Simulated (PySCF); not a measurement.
**Ways to converge the SCF of SiI⁻ (triplet)**

Do solver options change the result for SiI⁻ (triplet), or only the number of cycles?

The runs use PySCF 2.14.0; method and basis as typed in the scripts.

6 further runs of the same task are left out: 2 for a known fault of the program, 4 that didn't finish.

**1. Where the work starts**

SiI⁻ (triplet): 2 atoms, charge -1, spin multiplicity 3.

Bond lengths: Si1–I2 2.525 Å.

**2. The base run**

Input file input.py:

```python
from pyscf import gto, scf, mp

mol = gto.M(
    atom='Si 0 0 0; I 0 0 2.525',
    basis='crenbl',
    ecp={'Si': 'crenbl', 'I': 'crenbl'},
    charge=-1,
    spin=2,
    verbose=4,
)
mf = scf.UHF(mol)
mf.kernel()
mp.MP2(mf).kernel()
mf.dip_moment()
print('orbital energies (hartree):', [e[max(0, n-3):n+3].round(4) for e, n in zip(mf.mo_energy, mol.nelec)])
```

The run is started by

```sh
OMP_NUM_THREADS=1 python input.py
```

The log of this run is left out.

It gives: E(SCF) = -113.205785 Eh, 12 cycles, E(MP2) − E(SCF) = -0.24736 Eh, ⟨S²⟩ = 2.011.

The bond length is a typed value, not an optimised one. The dipole of an ion depends on the origin. The triplet is typed in the script; nothing here shows that it is the ground state.

**3. Convergence threshold 1e-11 hartree**

Edit 1 changes convergence threshold: default → 1e-11 hartree.

input.py, as its differences from that of step 2:

```diff
@@ -11,2 +11,3 @@
 mf = scf.UHF(mol)
+mf.conv_tol = 1e-11
 mf.kernel()
```

The run is started by

```sh
OMP_NUM_THREADS=1 python input.py
```

The program printed:

```text
PySCF version 2.14.0

[INPUT] verbose = 4
[INPUT] num. atoms = 2
[INPUT] num. electrons = 22
[INPUT] charge = -1
[INPUT] spin (= nelec alpha-beta = 2S) = 2
[INPUT] symmetry False subgroup None
[INPUT] Mole.unit = angstrom
[INPUT] Symbol           X                Y                Z      unit          X                Y                Z       unit  Magmom
[INPUT]  1 Si     0.000000000000   0.000000000000   0.000000000000 AA    0.000000000000   0.000000000000   0.000000000000 Bohr   0.0
[INPUT]  2 I      0.000000000000   0.000000000000   2.525000000000 AA    0.000000000000   0.000000000000   4.771558464527 Bohr   0.0

nuclear repulsion = 14.2511090465584
number of shells = 18
number of NR pGTOs = 48
number of NR cGTOs = 48
basis = crenbl
ecp = {'Si': 'crenbl', 'I': 'crenbl'}

******** <class 'pyscf.scf.uhf.UHF'> ********
method = UHF
initial guess = minao
damping factor = 0
level_shift factor = 0
DIIS = <class 'pyscf.scf.diis.CDIIS'>
diis_start_cycle = 1
diis_space = 8
diis_damp = 0
SCF conv_tol = 1e-11
SCF conv_tol_grad = None
SCF max_cycles = 50
direct_scf = True
direct_scf_tol = 1e-13
number electrons alpha = 12  beta = 10
Set gradient conv threshold to 3.16228e-06
init E= -99.3073270637921
[... the frontier-level lines of each cycle are left out ...]

cycle= 1 E= -112.679350623631  delta_E= -13.4  |g|= 1.29  |ddm|= 13.5
cycle= 2 E= -113.11780039211  delta_E= -0.438  |g|= 0.543  |ddm|= 10.2
cycle= 3 E= -113.204957445085  delta_E= -0.0872  |g|= 0.0225  |ddm|=  2.6
cycle= 4 E= -113.205640813121  delta_E= -0.000683  |g|= 0.00726  |ddm|= 0.124
cycle= 5 E= -113.205740158621  delta_E= -9.93e-05  |g|= 0.00348  |ddm|= 0.03
cycle= 6 E= -113.205774612975  delta_E= -3.45e-05  |g|= 0.00146  |ddm|= 0.0222
cycle= 7 E= -113.205783088908  delta_E= -8.48e-06  |g|= 0.000539  |ddm|= 0.0119
cycle= 8 E= -113.205784480692  delta_E= -1.39e-06  |g|= 0.000267  |ddm|= 0.00513
cycle= 9 E= -113.205784899864  delta_E= -4.19e-07  |g|= 8.62e-05  |ddm|= 0.0037
cycle= 10 E= -113.205784935897  delta_E= -3.6e-08  |g|= 2.22e-05  |ddm|= 0.00153
cycle= 11 E= -113.205784937349  delta_E= -1.45e-09  |g|= 5.81e-06  |ddm|= 0.00039
cycle= 12 E= -113.205784937418  delta_E= -6.82e-11  |g|= 1.18e-06  |ddm|= 7.26e-05
cycle= 13 E= -113.20578493742  delta_E= -2.09e-12  |g|= 2.56e-07  |ddm|= 8.79e-06
Extra cycle  E= -113.20578493742  delta_E= -1.56e-13  |g|= 1.15e-07  |ddm|= 1.97e-06
converged SCF energy = -113.20578493742  <S^2> = 2.0109081  2S+1 = 3.0072633

******** <class 'pyscf.mp.ump2.UMP2'> ********
nocc = (np.int64(12), np.int64(10)), nmo = (48, 48)
E(UMP2) = -113.453141412608  E_corr = -0.247356475188525
E(SCS-UMP2) = -113.435215833114  E_corr = -0.229430895694399
E_corr(same-spin) = -0.0777656244598054
E_corr(oppo-spin) = -0.16959085072872

WARN: System has nonzero charge -1; the dipole moment is origin-dependent.
Location of origin: [0. 0. 0.]

Dipole moment(X, Y, Z, Debye): -0.00000, -0.00000, -5.42186
orbital energies (hartree): [array([-0.1774, -0.0683, -0.0683,  0.2825,  0.5446,  0.65  ]), array([-0.18  , -0.18  , -0.138 ,  0.272 ,  0.272 ,  0.3167])]
```

Run time: 1.8 s. Hardware: 1 thread of Arm Neoverse N1, shared host.

This run: E(SCF) = -113.205785 Eh (no change), 13 cycles, E(MP2) − E(SCF) = -0.24736 Eh, ⟨S²⟩ = 2.011.

**4. Convergence threshold 1e-13 hartree**

Edit 2 changes convergence threshold: default → 1e-13 hartree.

input.py, as its differences from that of step 2:

```diff
@@ -11,2 +11,3 @@
 mf = scf.UHF(mol)
+mf.conv_tol = 1e-13
 mf.kernel()
```

The run is started by

```sh
OMP_NUM_THREADS=1 python input.py
```

The program printed:

```text
[... 29 set-up lines left out, the same as in an earlier log ...]
SCF conv_tol = 1e-13
[... 5 set-up lines left out, the same as in an earlier log ...]
Set gradient conv threshold to 3.16228e-07
init E= -99.3073270637921
[... the frontier-level lines of each cycle are left out ...]

cycle= 1 E= -112.679350623631  delta_E= -13.4  |g|= 1.29  |ddm|= 13.5
cycle= 2 E= -113.11780039211  delta_E= -0.438  |g|= 0.543  |ddm|= 10.2
cycle= 3 E= -113.204957445085  delta_E= -0.0872  |g|= 0.0225  |ddm|=  2.6
cycle= 4 E= -113.205640813121  delta_E= -0.000683  |g|= 0.00726  |ddm|= 0.124
cycle= 5 E= -113.205740158621  delta_E= -9.93e-05  |g|= 0.00348  |ddm|= 0.03
cycle= 6 E= -113.205774612975  delta_E= -3.45e-05  |g|= 0.00146  |ddm|= 0.0222
cycle= 7 E= -113.205783088908  delta_E= -8.48e-06  |g|= 0.000539  |ddm|= 0.0119
cycle= 8 E= -113.205784480692  delta_E= -1.39e-06  |g|= 0.000267  |ddm|= 0.00513
cycle= 9 E= -113.205784899864  delta_E= -4.19e-07  |g|= 8.62e-05  |ddm|= 0.0037
cycle= 10 E= -113.205784935897  delta_E= -3.6e-08  |g|= 2.22e-05  |ddm|= 0.00153
cycle= 11 E= -113.205784937349  delta_E= -1.45e-09  |g|= 5.81e-06  |ddm|= 0.00039
cycle= 12 E= -113.205784937418  delta_E= -6.82e-11  |g|= 1.18e-06  |ddm|= 7.26e-05
cycle= 13 E= -113.20578493742  delta_E= -2.09e-12  |g|= 2.56e-07  |ddm|= 8.79e-06
cycle= 14 E= -113.20578493742  delta_E= -2.84e-13  |g|= 7.27e-08  |ddm|= 2.25e-06
cycle= 15 E= -113.20578493742  delta_E= 1.28e-13  |g|= 2.69e-08  |ddm|= 1.18e-06
cycle= 16 E= -113.20578493742  delta_E= -2.84e-14  |g|= 1.71e-08  |ddm|= 2.32e-07
Extra cycle  E= -113.20578493742  delta_E= -8.53e-14  |g|= 8.77e-09  |ddm|= 1.89e-07
converged SCF energy = -113.20578493742  <S^2> = 2.0109081  2S+1 = 3.0072633

******** <class 'pyscf.mp.ump2.UMP2'> ********
nocc = (np.int64(12), np.int64(10)), nmo = (48, 48)
E(UMP2) = -113.453141411948  E_corr = -0.247356474527731
E(SCS-UMP2) = -113.435215832897  E_corr = -0.229430895476938
E_corr(same-spin) = -0.0777656237957765
E_corr(oppo-spin) = -0.169590850731955

WARN: System has nonzero charge -1; the dipole moment is origin-dependent.
Location of origin: [0. 0. 0.]

Dipole moment(X, Y, Z, Debye): -0.00000, -0.00000, -5.42186
orbital energies (hartree): [array([-0.1774, -0.0683, -0.0683,  0.2825,  0.5446,  0.65  ]), array([-0.18  , -0.18  , -0.138 ,  0.272 ,  0.272 ,  0.3167])]
```

It took 1.9 s on 1 thread of Arm Neoverse N1, shared host.

Outcome: E(SCF) = -113.205785 Eh (no change), 16 cycles, E(MP2) − E(SCF) = -0.24736 Eh, ⟨S²⟩ = 2.011.

**5. DIIS space off**

Edit 3 changes DIIS space: default → off.

input.py, as its differences from that of step 2:

```diff
@@ -11,2 +11,3 @@
 mf = scf.UHF(mol)
+mf.diis = False
 mf.kernel()
```

The run is started by

```sh
OMP_NUM_THREADS=1 python input.py
```

The program printed:

```text
[... 25 set-up lines left out, the same as in an earlier log ...]
DIIS disabled
SCF conv_tol = 1e-09
[... 5 set-up lines left out, the same as in an earlier log ...]
Set gradient conv threshold to 3.16228e-05
init E= -99.3073270637921
[... the frontier-level lines of each cycle are left out ...]

cycle= 1 E= -112.679350623631  delta_E= -13.4  |g|= 1.29  |ddm|= 13.5
cycle= 2 E= -113.11780039211  delta_E= -0.438  |g|= 0.543  |ddm|= 10.2
cycle= 3 E= -113.191975331909  delta_E= -0.0742  |g|= 0.221  |ddm|= 3.71
cycle= 4 E= -113.203648536256  delta_E= -0.0117  |g|= 0.0869  |ddm|= 1.59
cycle= 5 E= -113.205443769753  delta_E= -0.0018  |g|= 0.0342  |ddm|= 0.544
cycle= 6 E= -113.205724100593  delta_E= -0.00028  |g|= 0.0132  |ddm|= 0.234
cycle= 7 E= -113.205771163445  delta_E= -4.71e-05  |g|= 0.00522  |ddm|= 0.0806
cycle= 8 E= -113.205780553945  delta_E= -9.39e-06  |g|= 0.0021  |ddm|= 0.0347
cycle= 9 E= -113.205783087899  delta_E= -2.53e-06  |g|= 0.000925  |ddm|= 0.0122
cycle= 10 E= -113.205784031122  delta_E= -9.43e-07  |g|= 0.000471  |ddm|= 0.00574
cycle= 11 E= -113.205784463983  delta_E= -4.33e-07  |g|= 0.00029  |ddm|= 0.00238
cycle= 12 E= -113.205784683256  delta_E= -2.19e-07  |g|= 0.000198  |ddm|= 0.00154
cycle= 13 E= -113.205784799214  delta_E= -1.16e-07  |g|= 0.000143  |ddm|= 0.000967
cycle= 14 E= -113.205784861766  delta_E= -6.26e-08  |g|= 0.000105  |ddm|= 0.000733
cycle= 15 E= -113.205784895853  delta_E= -3.41e-08  |g|= 7.75e-05  |ddm|= 0.000533
cycle= 16 E= -113.205784914532  delta_E= -1.87e-08  |g|= 5.75e-05  |ddm|= 0.000403
cycle= 17 E= -113.205784924801  delta_E= -1.03e-08  |g|= 4.26e-05  |ddm|= 0.0003
cycle= 18 E= -113.205784930458  delta_E= -5.66e-09  |g|= 3.17e-05  |ddm|= 0.000225
cycle= 19 E= -113.205784933577  delta_E= -3.12e-09  |g|= 2.35e-05  |ddm|= 0.000168
cycle= 20 E= -113.205784935298  delta_E= -1.72e-09  |g|= 1.75e-05  |ddm|= 0.000125
cycle= 21 E= -113.205784936248  delta_E= -9.5e-10  |g|= 1.3e-05  |ddm|= 9.34e-05
Extra cycle  E= -113.205784936773  delta_E= -5.25e-10  |g|= 9.67e-06  |ddm|= 6.96e-05
converged SCF energy = -113.205784936773  <S^2> = 2.0109018  2S+1 = 3.0072591

******** <class 'pyscf.mp.ump2.UMP2'> ********
nocc = (np.int64(12), np.int64(10)), nmo = (48, 48)
E(UMP2) = -113.453141682025  E_corr = -0.247356745252153
E(SCS-UMP2) = -113.435216098087  E_corr = -0.229431161314843
E_corr(same-spin) = -0.0777656919089315
E_corr(oppo-spin) = -0.169591053343222

WARN: System has nonzero charge -1; the dipole moment is origin-dependent.
Location of origin: [0. 0. 0.]

Dipole moment(X, Y, Z, Debye):  0.00000, -0.00000, -5.42186
orbital energies (hartree): [array([-0.1774, -0.0683, -0.0683,  0.2825,  0.5446,  0.65  ]), array([-0.18  , -0.18  , -0.138 ,  0.272 ,  0.272 ,  0.3167])]
```

Run time: 1.9 s. Hardware: 1 thread of Arm Neoverse N1, shared host.

This run: E(SCF) = -113.205785 Eh (no change), 21 cycles, E(MP2) − E(SCF) = -0.24736 Eh, ⟨S²⟩ = 2.011.

**6. Smearing width 0.01 hartree**

Edit 4 changes smearing width: none → 0.01 hartree; step after the SCF: mp2 → none.

input.py, as its differences from that of step 2:

```diff
@@ -1,2 +1,2 @@
-from pyscf import gto, scf, mp
+from pyscf import gto, scf
 
@@ -11,4 +11,4 @@
 mf = scf.UHF(mol)
+mf = scf.addons.smearing_(mf, sigma=0.01, method='fermi')
 mf.kernel()
-mp.MP2(mf).kernel()
 mf.dip_moment()
```

The run is started by

```sh
OMP_NUM_THREADS=1 python input.py
```

The program printed:

```text
[... 20 set-up lines left out, the same as in an earlier log ...]
******** <class 'pyscf.scf.smearing.SmearingUHF'> ********
method = SmearingUHF
[... 14 set-up lines left out, the same as in an earlier log ...]
init E= -99.3073270637921
    sigma = 0.01  Optimized mu = -0.268928041341  entropy = 2.80004195913
    Total E(T) = -112.503707779125  Free energy = -112.531708198716  E0 = -112.517707988921
cycle= 1 E= -112.503707779125  delta_E= -13.2  |g|= 2.51  |ddm|= 13.5
    sigma = 0.01  Optimized mu = 0.107828641397  entropy = 2.77304149503
    Total E(T) = -112.845472228619  Free energy = -112.873202643569  E0 = -112.859337436094
cycle= 2 E= -112.845472228619  delta_E= -0.342  |g|= 1.33  |ddm|= 10.2
    sigma = 0.01  Optimized mu = 0.1240524127  entropy = 2.77258907533
    Total E(T) = -113.026047607294  Free energy = -113.053773498047  E0 = -113.03991055267
cycle= 3 E= -113.026047607294  delta_E= -0.181  |g|= 0.266  |ddm|= 3.27
    sigma = 0.01  Optimized mu = 0.0924042882913  entropy = 2.77258885818
    Total E(T) = -113.032868524399  Free energy = -113.060594412981  E0 = -113.04673146869
cycle= 4 E= -113.032868524399  delta_E= -0.00682  |g|= 0.0236  |ddm|= 0.586
    sigma = 0.01  Optimized mu = 0.0974656425319  entropy = 2.77258886777
    Total E(T) = -113.033263075093  Free energy = -113.060988963771  E0 = -113.047126019432
cycle= 5 E= -113.033263075093  delta_E= -0.000395  |g|= 0.00731  |ddm|= 0.094
    sigma = 0.01  Optimized mu = 0.0979523572046  entropy = 2.77258887177
    Total E(T) = -113.033322142781  Free energy = -113.061048031499  E0 = -113.04718508714
cycle= 6 E= -113.033322142781  delta_E= -5.91e-05  |g|= 0.0024  |ddm|= 0.0227
    sigma = 0.01  Optimized mu = 0.0979741170014  entropy = 2.77258887263
    Total E(T) = -113.0333311703  Free energy = -113.061057059026  E0 = -113.047194114663
cycle= 7 E= -113.0333311703  delta_E= -9.03e-06  |g|= 0.000359  |ddm|= 0.0125
    sigma = 0.01  Optimized mu = 0.0980433557961  entropy = 2.77258887379
    Total E(T) = -113.03333141517  Free energy = -113.061057303908  E0 = -113.047194359539
cycle= 8 E= -113.03333141517  delta_E= -2.45e-07  |g|= 7.16e-05  |ddm|= 0.00236
    sigma = 0.01  Optimized mu = 0.0980404370833  entropy = 2.77258887389
    Total E(T) = -113.033331416939  Free energy = -113.061057305678  E0 = -113.047194361309
cycle= 9 E= -113.033331416939  delta_E= -1.77e-09  |g|= 1.05e-05  |ddm|= 0.00062
    sigma = 0.01  Optimized mu = 0.0980433078538  entropy = 2.7725888739
    Total E(T) = -113.033331416966  Free energy = -113.061057305705  E0 = -113.047194361335
cycle= 10 E= -113.033331416966  delta_E= -2.67e-11  |g|= 1.94e-06  |ddm|= 3.91e-05
    sigma = 0.01  Optimized mu = 0.0980426958826  entropy = 2.77258887388
    Total E(T) = -113.033331416968  Free energy = -113.061057305706  E0 = -113.047194361337
Extra cycle  E= -113.033331416968  delta_E= -1.76e-12  |g|= 8.55e-07  |ddm|= 5.35e-06
converged SCF energy = -113.033331416968  <S^2> = 0  2S+1 = 1

WARN: System has nonzero charge -1; the dipole moment is origin-dependent.
Location of origin: [0. 0. 0.]

Dipole moment(X, Y, Z, Debye): -0.00000,  0.00000, -4.88112
orbital energies (hartree): [array([-0.1706,  0.098 ,  0.098 ,  0.2922,  0.5582,  0.6495]), array([-0.1942, -0.1942, -0.1706,  0.098 ,  0.098 ,  0.2922])]
```

It took 1.4 s on 1 thread of Arm Neoverse N1, shared host.

This run: E(SCF) = -113.033331 Eh (+4.6927 eV from the base), 10 cycles.

Smearing with one chemical potential does not keep the typed spin. The energy is that at the smeared occupations, without the entropy term. Smearing with one chemical potential need not keep the typed spin, and ⟨S²⟩ has no meaning at fractional occupations.

**7. Comparison**

```csv
run,E(SCF) (hartree),from base (eV),cycles,"gap, α spin (eV)",after the SCF
base,-113.205785,0,12,9.55,MP2 correlation -6.731 eV
convergence threshold 1e-11 hartree,-113.205785,0.0000,13,9.55,MP2 correlation -6.731 eV
convergence threshold 1e-13 hartree,-113.205785,0.0000,16,9.55,MP2 correlation -6.731 eV
DIIS space off,-113.205785,0.0000,21,9.55,MP2 correlation -6.731 eV
smearing width 0.01 hartree,-113.033331,+4.6927,10,n/a,n/a
```

Wall time on 1 thread of Arm Neoverse N1, shared host, start-up included: base 1.8 s; convergence threshold 1e-11 hartree 1.8 s; convergence threshold 1e-13 hartree 1.9 s; DIIS space off 1.9 s; smearing width 0.01 hartree 1.4 s.

Distance from each run's final energy (log10 hartree) by cycle:

```csv
run,cycle 1,cycle 2,cycle 3,cycle 5,cycle 8,cycle 12
base,-0.3,-1.1,-3.1,-4.3,-6.3,< -11
convergence threshold 1e-11 hartree,-0.3,-1.1,-3.1,-4.3,-6.3,< -11
convergence threshold 1e-13 hartree,-0.3,-1.1,-3.1,-4.3,-6.3,< -11
DIIS space off,-0.3,-1.1,-1.9,-3.5,-5.4,-6.6
smearing width 0.01 hartree,-0.3,-0.7,-2.1,-4.2,-8.7,done
```

What this shows: With convergence threshold 1e-11 hartree or convergence threshold 1e-13 hartree or DIIS space off the SCF ends at the base energy. The base needs 12 cycles and the run with DIIS space off needs 21.
